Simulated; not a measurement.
# SnTe3: a closer look at a trial structure, part 3 of 4

Aim: for this structure of SnTe3, repeat the electronic structure at other levels of theory and fit an equation of state.

DFT PBE, scalar-relativistic, plane waves, PAW. Earlier steps stand in the parts before.

## (5) The cell scaled to 0.97 of its volume

input.yaml reads:

```yaml
crystal:
  lattice:
    - [5.9800577668, 0.0, 0.0]
    - [-2.9900288834, 5.1788819421, 0.0]
    - [0.0, 0.0, 4.2587180243]
  atoms:
    - { symbol: Sn, position: [0.0, 0.0, 0.5] }
    - { symbol: Te, position: [0.5976468049, 0.0, 0.0] }
    - { symbol: Te, position: [0.0, 0.5976468049, 0.0] }
    - { symbol: Te, position: [0.4023531951, 0.4023531951, 0.0] }
basis:
  ecutwfc: 420
kpoints:
  mp_grid: { grid: [12, 12, 10] }
hamiltonian:
  xc: pbe
scf:
  occupations: { method: gaussian, width: 0.1 }
output:
  forces: true
  stress: true
  eigenvalues: true
relax:
  adjacent_minimum: "off"
  f_tol: 0.01
  max_steps: 30
  cell: { stress_tol: 0.1, fix: [volume] }
```

The run is started by

```sh
$ dft run input.yaml --threads 1 --pin off --max-ram 2560MiB --backend cpu --events-out ev --progress --plain --runs-dir out
```

What it wrote:

```text
Warning: RAYON_NUM_THREADS=1 ignored (pool sized by the plan → 1); use --threads N
Engine: dft, x86_64-unknown-linux-gnu
Pseudopotentials: kind: paw
Pseudopotential: Sn, paw, valence charge 14, recommended cutoff 420 eV (normal), Sn.paw
Pseudopotential: Te, paw, valence charge 16, recommended cutoff 420 eV (normal), Te.paw
Functional definition: PBE
  parameter kappa = 0.804
  parameter beta = 0.06672455060314922
  exchange = pbe_x(kappa = kappa, mu = beta*pi^2/3)
  correlation = pbe_c(beta = beta)
Crystal: 4 atoms, lattice volume = 131.893 Å³
Basis set: ecut = 420 eV, 2583 PW (Γ), exchange–correlation on 80×80×60 points (8 copies of the dense FFT grid, shifted against one another)
Bands: 38, of which v1, the nominal top of the filled ones, is band 31 counted from 1 (30 counted from 0)
Symmetry: 12 space group operations
Space group: P-62m (ITA 189), of the structure as read, at distance tolerance 5.1e-5 Å
k-points: 114 of 1440 (time reversal used)
Non-local potential: Sn, projectors of the file, l = 0: 2, l = 1: 2, l = 2: 2, l = 3: 2
Non-local potential: Te, projectors of the file, l = 0: 2, l = 1: 2, l = 2: 2, l = 3: 2
PAW form: soft (Blöchl's): semilocal exchange-correlation on the pseudo side does not see the compensation charge
PAW one-centre angular grid: Sn, 590 points (default); XC on 64 Gauss nodes
PAW one-centre angular grid: Te, 590 points (default); XC on 64 Gauss nodes
Initial density: superposition of atomic densities (neutral atoms: chi_scale 0, normalization atom), corrected by the library's trained network
Initial wavefunctions: pseudopotential atomic-orbital guess
Functional: x = pbe(κ = 0.804, μ = 0.2195149727645171), c = pbe(β = 0.06672455060314922)
SCF iter   1: F=—  HF=-26963.871483 eV  |F-HF|=—  |Δ(HF+E_count)|=         —  Δρ=1.89e-3  dr2=5.48e-3  ethr=1.77e-3  ⟨swp⟩=8.1  Hψ=19533  notcnv=0
preconditioner: auto → LDOS  [metal: Δε(μ)=0.013 eV  Ē_g=8.408 eV  σ=0.100 eV  W_gap=0.07  n_scr=26 (ndim 8)  ℏωp=15.2 eV  f_vac=0.040  D(μ)=2.83/eV (n_scr^D=20)  β→1.0]
SCF iter   2: F=—  HF=-26963.870508 eV  |F-HF|=—  |Δ(HF+E_count)|=   9.75e-4  Δρ=7.64e-4  dr2=6.54e-4  ethr=8.84e-6  ⟨swp⟩=2.6  Hψ=9622  notcnv=0
SCF iter   3: F=—  HF=-26963.870392 eV  |F-HF|=—  |Δ(HF+E_count)|=   1.16e-4  Δρ=1.86e-4  dr2=3.72e-5  ethr=1.06e-6  ⟨swp⟩=2.0  Hψ=7673  notcnv=0
SCF iter   4: F=—  HF=-26963.870393 eV  |F-HF|=—  |Δ(HF+E_count)|=   1.52e-6  Δρ=5.10e-5  dr2=3.71e-6  ethr=5.99e-8  ⟨swp⟩=2.0  Hψ=7679  notcnv=0
SCF iter   5: F=—  HF=-26963.870393 eV  |F-HF|=—  |Δ(HF+E_count)|=   6.90e-8  Δρ=1.31e-5  dr2=1.89e-7  ethr=5.99e-9  ⟨swp⟩=2.0  Hψ=5972  notcnv=0
SCF iter   6: F=-26963.870393 eV  HF=-26963.870393 eV  |F-HF|=6.12e-9  |Δ(HF+E_count)|=   1.84e-8  Δρ=3.51e-6  dr2=1.65e-8  ethr=1.61e-10  ⟨swp⟩=10.1  Hψ=20000  notcnv=0
SCF 1 converged in 6 iterations: F = -26963.870393 eV  dr2 = 1.65e-8
relax step   1: F+E_penalty+E_count = -26963.87039325 eV  Δ(F+E_penalty+E_count) = +0.000e0 eV  max|allowed force component| = 1.160e-2 eV/Å  Δτ_max = 0.0000 Å  P = +1.327 GPa  Ω = 131.893 Å³  fix = [volume]  reactions: volume +1.327 GPa  (6 SCF iters, dr2 threshold 1.00e-7 eV, accepted)
Basis set: ecut = 420 eV, 2553 PW (Γ), exchange–correlation on 80×80×60 points (8 copies of the dense FFT grid, shifted against one another)
Initial density: handed on by an earlier stage of this run
Initial wavefunctions: those handed on with the density
iter 1 solved again at ethr=6.85e-7 eV; its pass at ethr=3.10e-3 eV (dr2=4.25e-4 eV) is discarded
SCF iter   1: F=—  HF=-26963.876105 eV  |F-HF|=—  |Δ(HF+E_count)|=         —  Δρ=4.84e-4  dr2=4.20e-4  ethr=6.85e-7  ⟨swp⟩=2.1  Hψ=24761  notcnv=0
preconditioner: auto → LDOS  [metal: Δε(μ)=0.010 eV  Ē_g=8.376 eV  σ=0.100 eV  W_gap=0.05  n_scr=26 (ndim 8)  ℏωp=15.2 eV  f_vac=0.038  D(μ)=2.97/eV (n_scr^D=20)  β→1.0]
SCF iter   2: F=—  HF=-26963.876070 eV  |F-HF|=—  |Δ(HF+E_count)|=   3.46e-5  Δρ=1.45e-4  dr2=2.69e-5  ethr=6.77e-7  ⟨swp⟩=2.0  Hψ=6147  notcnv=0
SCF iter   3: F=—  HF=-26963.876073 eV  |F-HF|=—  |Δ(HF+E_count)|=   2.49e-6  Δρ=9.57e-5  dr2=1.32e-5  ethr=4.34e-8  ⟨swp⟩=2.0  Hψ=7875  notcnv=0
SCF iter   4: F=—  HF=-26963.876068 eV  |F-HF|=—  |Δ(HF+E_count)|=   5.15e-6  Δρ=1.74e-5  dr2=4.51e-7  ethr=2.13e-8  ⟨swp⟩=2.0  Hψ=7874  notcnv=0
SCF iter   5: F=-26963.876068 eV  HF=-26963.876068 eV  |F-HF|=3.46e-10  |Δ(HF+E_count)|=   1.06e-8  Δρ=4.88e-6  dr2=2.79e-8  ethr=6.45e-10  ⟨swp⟩=7.0  Hψ=18181  notcnv=0
SCF 2 converged in 5 iterations: F = -26963.876068 eV  dr2 = 2.79e-8
relax step   2: F+E_penalty+E_count = -26963.87606754 eV  Δ(F+E_penalty+E_count) = -5.674e-3 eV  max|allowed force component| = 1.372e-2 eV/Å  Δτ_max = 0.0154 Å  P = +0.950 GPa  Ω = 131.893 Å³  energy of the carried Pulay correction = -1.064e-17 eV  fix = [volume]  reactions: volume +0.950 GPa  (5 SCF iters, dr2 threshold 4.00e-7 eV, accepted)
Basis set: ecut = 420 eV, 2563 PW (Γ), exchange–correlation on 80×80×60 points (8 copies of the dense FFT grid, shifted against one another)
iter 1 solved again at ethr=3.52e-7 eV; its pass at ethr=3.10e-3 eV (dr2=2.18e-4 eV) is discarded
SCF iter   1: F=—  HF=-26963.876555 eV  |F-HF|=—  |Δ(HF+E_count)|=         —  Δρ=2.39e-4  dr2=9.52e-5  ethr=3.52e-7  ⟨swp⟩=3.0  Hψ=22456  notcnv=0
preconditioner: auto → LDOS  [metal: Δε(μ)=0.012 eV  Ē_g=8.368 eV  σ=0.100 eV  W_gap=0.07  n_scr=32 (ndim 8)  ℏωp=15.2 eV  f_vac=0.035  D(μ)=3.00/eV (n_scr^D=20)  β→1.0]
SCF iter   2: F=—  HF=-26963.876542 eV  |F-HF|=—  |Δ(HF+E_count)|=   1.36e-5  Δρ=8.28e-5  dr2=1.11e-5  ethr=1.53e-7  ⟨swp⟩=3.0  Hψ=7944  notcnv=0
SCF iter   3: F=—  HF=-26963.876539 eV  |F-HF|=—  |Δ(HF+E_count)|=   2.98e-6  Δρ=4.75e-5  dr2=3.02e-6  ethr=1.79e-8  ⟨swp⟩=2.0  Hψ=7875  notcnv=0
SCF iter   4: F=—  HF=-26963.876538 eV  |F-HF|=—  |Δ(HF+E_count)|=   1.04e-6  Δρ=1.39e-5  dr2=2.87e-7  ethr=4.87e-9  ⟨swp⟩=2.0  Hψ=7779  notcnv=0
SCF iter   5: F=-26963.876538 eV  HF=-26963.876538 eV  |F-HF|=1.59e-8  |Δ(HF+E_count)|=   8.38e-8  Δρ=4.53e-6  dr2=2.93e-8  ethr=1.16e-10  ⟨swp⟩=6.6  Hψ=18085  notcnv=0
SCF 3 converged in 5 iterations: F = -26963.876538 eV  dr2 = 2.93e-8
relax step   3: F+E_penalty+E_count = -26963.87653757 eV  Δ(F+E_penalty+E_count) = -4.700e-4 eV  max|allowed force component| = 4.890e-3 eV/Å  Δτ_max = 0.0025 Å  P = +0.827 GPa  Ω = 131.893 Å³  fix = [volume]  reactions: volume +0.827 GPa  (5 SCF iters, dr2 threshold 7.18e-8 eV, accepted)
Basis set: ecut = 420 eV, 2563 PW (Γ), exchange–correlation on 90×90×60 points (8 copies of the dense FFT grid, shifted against one another)
Initial wavefunctions: pseudopotential atomic-orbital guess (no wavefunctions were taken with the density)
iter 1 solved again at ethr=2.22e-7 eV; its pass at ethr=3.10e-3 eV (dr2=1.38e-4 eV) is discarded
SCF iter   1: F=—  HF=-26963.876264 eV  |F-HF|=—  |Δ(HF+E_count)|=         —  Δρ=1.25e-4  dr2=4.85e-7  ethr=2.22e-7  ⟨swp⟩=3.1  Hψ=30272  notcnv=0
preconditioner: auto → LDOS  [metal: Δε(μ)=0.011 eV  Ē_g=8.369 eV  σ=0.100 eV  W_gap=0.06  n_scr=32 (ndim 8)  ℏωp=15.2 eV  f_vac=0.035  D(μ)=2.99/eV (n_scr^D=20)  β→1.0]
SCF iter   2: F=—  HF=-26963.876567 eV  |F-HF|=—  |Δ(HF+E_count)|=   3.03e-4  Δρ=4.36e-6  dr2=2.56e-8  ethr=7.82e-10  ⟨swp⟩=2.1  Hψ=7793  notcnv=0
SCF iter   3: F=—  HF=-26963.876567 eV  |F-HF|=—  |Δ(HF+E_count)|=   2.24e-9  Δρ=3.38e-6  dr2=1.51e-8  ethr=4.13e-11  ⟨swp⟩=2.0  Hψ=7894  notcnv=0
SCF iter   4: F=—  HF=-26963.876567 eV  |F-HF|=—  |Δ(HF+E_count)|=   4.44e-9  Δρ=1.19e-6  dr2=1.82e-9  ethr=2.43e-11  ⟨swp⟩=2.0  Hψ=7272  notcnv=0
SCF iter   5: F=-26963.876567 eV  HF=-26963.876567 eV  |F-HF|=4.37e-11  |Δ(HF+E_count)|=  6.04e-10  Δρ=3.32e-7  dr2=1.30e-10  ethr=1.00e-12  ⟨swp⟩=5.1  Hψ=20061  notcnv=0
SCF 4 converged in 5 iterations: F = -26963.876567 eV  dr2 = 1.30e-10
relax step   4: F+E_penalty+E_count = -26963.87656746 eV  Δ(F+E_penalty+E_count) = -2.988e-5 eV  max|allowed force component| = 4.931e-3 eV/Å  Δτ_max = 0.0000 Å  P = +0.826 GPa  Ω = 131.893 Å³  fix = [volume]  reactions: volume +0.826 GPa  stress off target by 1.65e-2 GPa on what of the cell is left free  SCF on the basis re-selected at this cell (its energy is not comparable with the rows above)  (5 SCF iters)
basis re-selected at this cell: Δ(F+E_penalty+E_count) = -2.988e-5 eV, ΔP = -0.001 GPa vs the last step (what re-selecting the basis moved, of the pressure what is left beyond the Pulay correction that the steps carried, after the strain that the cell walked since its last selection, with what the two solves' SCF thresholds leave and, on support functions, any second-order correction that the steps lacked; it is no measure of the basis error at this ecutwfc). The dense FFT grid was sized anew with the basis: this SCF ran on 45×45×30 points, the steps before it on 40×40×30, so part of this shift can come from that change (see relax.cell in the input reference). This SCF's stress stands 1.65e-2 GPa from its target on what of the cell is left free (relax.cell.stress_tol is 1.00e-1 GPa) and its largest allowed force component is 4.93e-3 eV/Å (relax.f_tol is 1.00e-2 eV/Å): within both
SCF converged after 5 iterations
Free energy (F): -26963.876567 eV
Harris-Foulkes:  -26963.876567 eV  (|F-HF|=4.37e-11)
Internal energy: -26963.861596 eV  (E = F + TS)
E sigma→0 (E₀):  -26963.869082 eV
Entropy (-TS):   -0.014972 eV (-3.743 meV/atom)
Fermi energy:    8.823767 eV
--- Per-component energies (eV) ---
  E_band       = -894.922071
  E_kinetic    = 725.552950
  E_local      = -4801.368755  (includes V_loc(G=0)·N_el)
  E_nonlocal   = -964.112575
  E_hartree    = 3020.982064
  E_xc         = -755.259691
  E_vxc        = -407.748241  (∫ρ·V_xc dr)
  E_paw        = -18119.625477  (= ΣΔE_a)
  E_vpaw       = -1489.209143  (= ΣTr[D̂ρ^β])
  E_aug_tail   = -0.000531  (compensation charges beyond the density's cutoff)
  E_ewald      = -6070.029581
  E_smearing   = -0.014972  (= −TS)
  E_closure    = -0.000000  (closes the sum)
  Σ components = -26963.876567   (vs F -26963.876567, Δ=0.00e0)
--- Forces (eV/Å), atoms counted from 1 ---
  atom   1  Sn    -0.00000000     0.00000000     0.00000000
  atom   2  Te    -0.00493102    -0.00000000     0.00000000
  atom   3  Te     0.00246551    -0.00427039     0.00000000
  atom   4  Te     0.00246551     0.00427039     0.00000000
  max |Σ_I F_I| component: 1.95e-17 eV/Å
--- Stress (GPa, compression-positive) ---
        0.817799      -0.000000      -0.000000
       -0.000000       0.817799       0.000000
       -0.000000       0.000000       0.842596
  P = ⅓ Tr σ = 0.8261 GPa (8.261 kbar)
--- Band table (eV; the first three rows and the last of 114) ---
  k-point 0: bands = ["-28.2570", "-28.2570", "-28.2512", "-28.2276", "-28.2276", "-28.2174", "-28.1536", "-28.1371", "-28.1371", "-28.0848", "-28.0848", "-28.0803", "-28.0789", "-28.0587", "-28.0587", "-12.9023", "-12.9023", "-12.8678", "-12.8678", "-12.8633", "-4.2460", "-1.2328", "-1.2328", "2.0539", "3.5442", "4.3373", "4.3373", "6.1775", "8.9977", "8.9977", "9.2666", "11.0532", "11.0532", "11.7521", "12.0647", "12.0647", "12.9551", "15.7089"]
  k-point 1: bands = ["-28.2570", "-28.2570", "-28.2511", "-28.2276", "-28.2276", "-28.2174", "-28.1536", "-28.1372", "-28.1372", "-28.0848", "-28.0848", "-28.0803", "-28.0787", "-28.0586", "-28.0586", "-12.9022", "-12.9022", "-12.8686", "-12.8686", "-12.8616", "-4.2085", "-1.2043", "-1.2043", "2.0242", "3.5691", "4.3931", "4.3931", "5.9101", "8.6404", "8.6404", "9.2917", "11.0752", "11.0752", "11.6273", "11.9411", "11.9411", "13.3577", "15.0519"]
  k-point 2: bands = ["-28.2570", "-28.2570", "-28.2511", "-28.2275", "-28.2275", "-28.2174", "-28.1538", "-28.1373", "-28.1373", "-28.0849", "-28.0849", "-28.0804", "-28.0783", "-28.0581", "-28.0581", "-12.9019", "-12.9019", "-12.8706", "-12.8706", "-12.8572", "-4.1059", "-1.1273", "-1.1273", "1.9106", "3.6361", "4.5517", "4.5517", "5.4858", "7.9049", "7.9049", "8.7695", "10.8849", "10.8849", "11.6982", "11.6982", "12.1223", "13.9671", "14.0826"]
  k-point 113: bands = ["-28.2649", "-28.2649", "-28.2434", "-28.2403", "-28.2110", "-28.2110", "-28.1459", "-28.1459", "-28.1367", "-28.0863", "-28.0828", "-28.0828", "-28.0674", "-28.0674", "-28.0576", "-12.9009", "-12.9009", "-12.8762", "-12.8762", "-12.8457", "-2.5863", "-2.5863", "-1.4853", "1.7836", "4.9075", "4.9252", "4.9252", "5.4761", "5.4761", "8.3344", "9.5018", "9.5018", "9.7313", "10.9570", "10.9570", "11.7936", "14.6784", "14.6784"]
--- Relaxed structure (3 steps of the walk, 3 accepted, 1 SCFs on fresh bases) ---
  F+E_penalty+E_count = -26963.87656746 eV   max|allowed force component| = 4.931e-3 eV/Å   (the final SCF, on the basis selected at the relaxed cell)
  cell:  # Å, volume = 131.8926 Å³
    - [6.032623964583965, -9.642191594022473e-19, 9.642191594022454e-19]
    - [-3.0163119822919824, 5.22440560480851, -4.821095797011195e-19]
    - [6.866718807196097e-19, 2.578097050893019e-33, 4.184823388730621]
  atoms:
    - { symbol: Sn, position: [-2.719544395983065e-20, -4.400596743326629e-34, 0.5] }
    - { symbol: Te, position: [0.5954769136782724, 9.62964972193618e-35, 5.637978764760649e-20] }
    - { symbol: Te, position: [-5.551115123125783e-17, 0.5954769136782723, -2.818989382380333e-20] }
    - { symbol: Te, position: [0.4045230863217276, 0.4045230863217277, -2.8189893823803584e-20] }
```

It took 97 s on 1 thread of Intel Xeon 6975P-C (Granite Rapids), shared host; peak memory 0.7 GiB.

Relaxation path:

```
step  E - E(step 1) (eV/cell)  largest force component (eV/Å)  pressure (GPa)  volume (Å³)
   1                   0.0000                          0.0116            1.33       131.89
   2                  -0.0057                          0.0137            0.95       131.89
   3                  -0.0061                          0.0049            0.83       131.89
   4                  -0.0062                          0.0049            0.83       131.89
```

Step 1 is the start. Step 4 repeats the geometry before it on a plane-wave basis chosen anew for that cell, so its energy need not be comparable with the rows above.

|  | before | after | change |
| --- | --- | --- | --- |
| a (Å) | 5.980 | 6.033 | +0.9 % |
| b (Å) | 5.980 | 6.033 | +0.9 % |
| c (Å) | 4.259 | 4.185 | -1.7 % |
| volume (Å³/atom) | 32.97 | 32.97 | 0.0 % |
| shortest distance (Å) | 3.156 | 3.177 | +0.7 % |
| space group (0.01 Å) | P-62m | P-62m | same |

The run keeps the 12 symmetry operations of the start, so it could not have lowered the symmetry.

(Continued in part 4 of 4.)
